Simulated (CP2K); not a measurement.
# AM1 run of C2H8B2O (SMILES BCCBO)

What is the energy difference between two shapes of C2H8B2O at AM1? 

The results are computed with CP2K 2026.2.

1 further run of the same task is left out (it didn't finish).

## (1) The molecule

C2H8B2O: 13 atoms, total charge 0, spin state singlet. SMILES: `BCCBO`. Geometry: a rough force-field guess. This is one conformer, not always the lowest.

Bond lengths: B1–C2 1.566 Å, C2–C3 1.502 Å, C3–B4 1.621 Å, B4–O5 1.448 Å, B1–H6 1.149 Å, B1–H7 1.225 Å, C2–H8 1.136 Å, C2–H9 1.082 Å, C3–H10 1.147 Å, C3–H11 1.136 Å, B4–H12 1.182 Å, O5–H13 0.950 Å. Some angles: B1–C2–C3 109.5°, C2–C3–B4 114.4°, C3–B4–O5 120.5°, B1–C2–H8 109.6°, B1–C2–H9 107.2°, C3–C2–H8 108.4°, C3–C2–H9 109.8°, C2–B1–H6 126.4°, C2–B1–H7 117.7°, C2–C3–H10 111.1°.

## (2) A single-point energy at AM1

The input, job.inp:

```
&GLOBAL
   PROJECT job
   RUN_TYPE ENERGY
   PRINT_LEVEL MEDIUM
&END

&FORCE_EVAL
   METHOD Quickstep
   &DFT
      CHARGE 0
      MULTIPLICITY 1
      &QS
         METHOD AM1
         EPS_DEFAULT 1.0E-10
         &SE
            &COULOMB
               CUTOFF [angstrom] 50
               RC_RANGE [angstrom] 0
            &END
            &EXCHANGE
               CUTOFF [angstrom] 50
               RC_RANGE [angstrom] 0
            &END
         &END
      &END
      &POISSON
         PERIODIC NONE
         POISSON_SOLVER ANALYTIC
      &END
      &SCF
         SCF_GUESS ATOMIC
         EPS_SCF 1.0E-06
         MAX_SCF 80
         ADDED_MOS 4
         &DIAGONALIZATION
            ALGORITHM STANDARD
         &END
         &MIXING
            METHOD DIRECT_P_MIXING
            ALPHA 0.4
         &END
      &END
      &PRINT
         &MOMENTS
            PERIODIC F
            REFERENCE COM
            MAX_MOMENT 1
         &END
         &MO ON
            ENERGIES T
            OCCUPATION_NUMBERS T
            NDIGITS 6
            &EACH
               QS_SCF 0
            &END
            ADD_LAST NUMERIC
         &END
         &HIRSHFELD OFF
         &END
      &END
   &END
   &SUBSYS
      &CELL
         ABC [angstrom] 12.6 12.2 12.5
         PERIODIC NONE
      &END
      &COORD
         SCALED T
         B    0.39692857   0.61552459   0.59675200
         C    0.43638095   0.55229508   0.49524000
         C    0.53730952   0.49242623   0.52116000
         B    0.58852381   0.42609016   0.42136000
         O    0.61197619   0.48178689   0.32184800
         H    0.43901587   0.61973770   0.67815200
         H    0.31590476   0.67040164   0.58834400
         H    0.45330952   0.61288525   0.42839200
         H    0.37506349   0.49421311   0.47388000
         H    0.60225397   0.55200820   0.54856800
         H    0.52546825   0.43379508   0.59072000
         H    0.59304762   0.32959836   0.42815200
         H    0.68409524   0.50237705   0.33103200
      &END
   &END
&END
```

The run is started by

```bash
$ OMP_NUM_THREADS=1 cp2k.psmp -i job.inp > job.out 2>&1
```

Standard output:

```text
CP2K| version string:                                       CP2K version 2026.2
[...]
 GLOBAL| Method name                                                        CP2K
[...]
 GLOBAL| Run type                                                         ENERGY
[...]
                             - Atoms:                                         13
[...]
                             - Spherical basis functions:                     28
[...]
 Number of electrons:                                                         28
[...]
     1 P_Mix/Diag. 0.40E+00    0.0     0.78096880       -22.1109207331 -2.21E+01
[...]
    17 DIIS/Diag.  0.17E-06    0.0     0.00000018       -30.3476398299 -1.19E-12
  *** SCF run converged in    17 steps ***
  Core-core repulsion energy [eV]:                           1898.99742285259140
  Core Hamiltonian energy [eV]:                             -1278.91668148863346
  Two-electron integral energy [eV]:                        -2891.76403583092679
  Electronic energy [eV]:                                   -2724.79869940409662
  Total energy [eV]:                                         -825.80127655150568
  Atomic reference energy [eV]:                               823.58462685113614
  Heat of formation [kcal/mol]:                               -51.11716049193917
[...]
 SE_DIPOLE| Moment [Debye]         -1.46747964       0.24794409      -0.88725125
 SE_DIPOLE| Derivative [a.u.]       0.00000000       0.00000000       0.00000000
 ENERGY| Total FORCE_EVAL ( QS ) energy [hartree]            -30.347639829884564
[...]
```

Wall time 0.26 s (1 thread of Arm Neoverse V1, shared host).

## (3) The distorted shape

The input, run.inp:

```
&GLOBAL
  PROJECT run
  RUN_TYPE ENERGY
  PRINT_LEVEL MEDIUM
&END GLOBAL

&FORCE_EVAL
  METHOD QS
  &DFT
    CHARGE 0
    MULTIPLICITY 1
    &QS
      METHOD AM1
      EPS_DEFAULT 1.0E-10
      &SE
        &COULOMB
          CUTOFF [angstrom] 50
          RC_RANGE [angstrom] 0
        &END COULOMB
        &EXCHANGE
          CUTOFF [angstrom] 50
          RC_RANGE [angstrom] 0
        &END EXCHANGE
      &END SE
    &END QS
    ! cluster boundary conditions
    &POISSON
      PERIODIC NONE
      POISSON_SOLVER ANALYTIC
    &END POISSON
    &SCF
      SCF_GUESS ATOMIC
      EPS_SCF 1.0E-06
      MAX_SCF 80
      ADDED_MOS 4
      &DIAGONALIZATION
        ALGORITHM STANDARD
      &END DIAGONALIZATION
      &MIXING
        METHOD DIRECT_P_MIXING
        ALPHA 0.4
      &END MIXING
    &END SCF
    &PRINT
      &MOMENTS
        PERIODIC F
        REFERENCE COM
        MAX_MOMENT 1
      &END MOMENTS
      &MO ON
        ENERGIES T
        OCCUPATION_NUMBERS T
        NDIGITS 6
        &EACH
          QS_SCF 0
        &END EACH
        ADD_LAST NUMERIC
      &END MO
      &HIRSHFELD OFF
      &END HIRSHFELD
    &END PRINT
  &END DFT
  ! atoms, cell and kinds
  &SUBSYS
    ! vacuum box
    &CELL
      ABC [angstrom] 12.7 12.1 12.5
      PERIODIC NONE
    &END CELL
    &COORD
      SCALED T
      B    0.39825504   0.61481587   0.59756340
      C    0.43485961   0.55197347   0.49725956
      C    0.53731228   0.49021512   0.52116844
      B    0.58896913   0.42348876   0.42233460
      O    0.61283559   0.48031207   0.32175684
      H    0.44029654   0.62147430   0.67824316
      H    0.31642134   0.67137612   0.58925324
      H    0.45567795   0.61329595   0.42755228
      H    0.37680969   0.49150570   0.47601308
      H    0.60407898   0.55484810   0.55043196
      H    0.52598055   0.43058661   0.58862268
      H    0.59301205   0.32862388   0.42614668
      H    0.68357866   0.50314777   0.33388364
    &END COORD
  &END SUBSYS
&END FORCE_EVAL
```

The run is started by

```bash
$ OMP_NUM_THREADS=1 cp2k.psmp -i run.inp -o run.out
```

Standard output:

```text
CP2K| version string:                                       CP2K version 2026.2
[...]
 GLOBAL| Method name                                                        CP2K
[...]
 GLOBAL| Run type                                                         ENERGY
[...]
                             - Atoms:                                         13
[...]
                             - Spherical basis functions:                     28
[...]
 Number of electrons:                                                         28
[...]
     1 P_Mix/Diag. 0.40E+00    0.0     0.77172153       -22.1420994315 -2.21E+01
[...]
    17 DIIS/Diag.  0.24E-06    0.0     0.00000021       -30.3367326446 -1.88E-12
  *** SCF run converged in    17 steps ***
  Core-core repulsion energy [eV]:                           1891.63161124602357
  Core Hamiltonian energy [eV]:                             -1278.39937070298151
  Two-electron integral energy [eV]:                        -2877.47343497716793
  Electronic energy [eV]:                                   -2717.13608819156570
  Total energy [eV]:                                         -825.50447694554202
  Atomic reference energy [eV]:                               823.58462685113614
  Heat of formation [kcal/mol]:                               -44.27279843984782
[...]
 SE_DIPOLE| Moment [Debye]         -1.47639922       0.32024445      -0.99618303
 SE_DIPOLE| Derivative [a.u.]       0.00000000       0.00000000       0.00000000
 ENERGY| Total FORCE_EVAL ( QS ) energy [hartree]            -30.336732644585638
[...]
```

Wall time 0.27 s (1 thread of Arm Neoverse V1, shared host).

## (4) Outcome

Level: AM1.

```
                              quantity           value
             first shape: total energy    -30.34764 Eh
            first shape: dipole moment          1.73 D
              first shape: HOMO energy        -9.99 eV
              first shape: LUMO energy         1.37 eV
            first shape: HOMO–LUMO gap        11.36 eV
        first shape: heat of formation  -51.1 kcal/mol
         distorted shape: total energy    -30.33673 Eh
        distorted shape: dipole moment          1.81 D
          distorted shape: HOMO energy       -10.11 eV
          distorted shape: LUMO energy         1.28 eV
        distorted shape: HOMO–LUMO gap        11.40 eV
    distorted shape: heat of formation  -44.3 kcal/mol
energy change with the atoms displaced        0.297 eV
```

With the atoms displaced the energy rises by 0.30 eV (6.8 kcal/mol). The first shape isn't relaxed at this level, so the change isn't measured from a minimum.
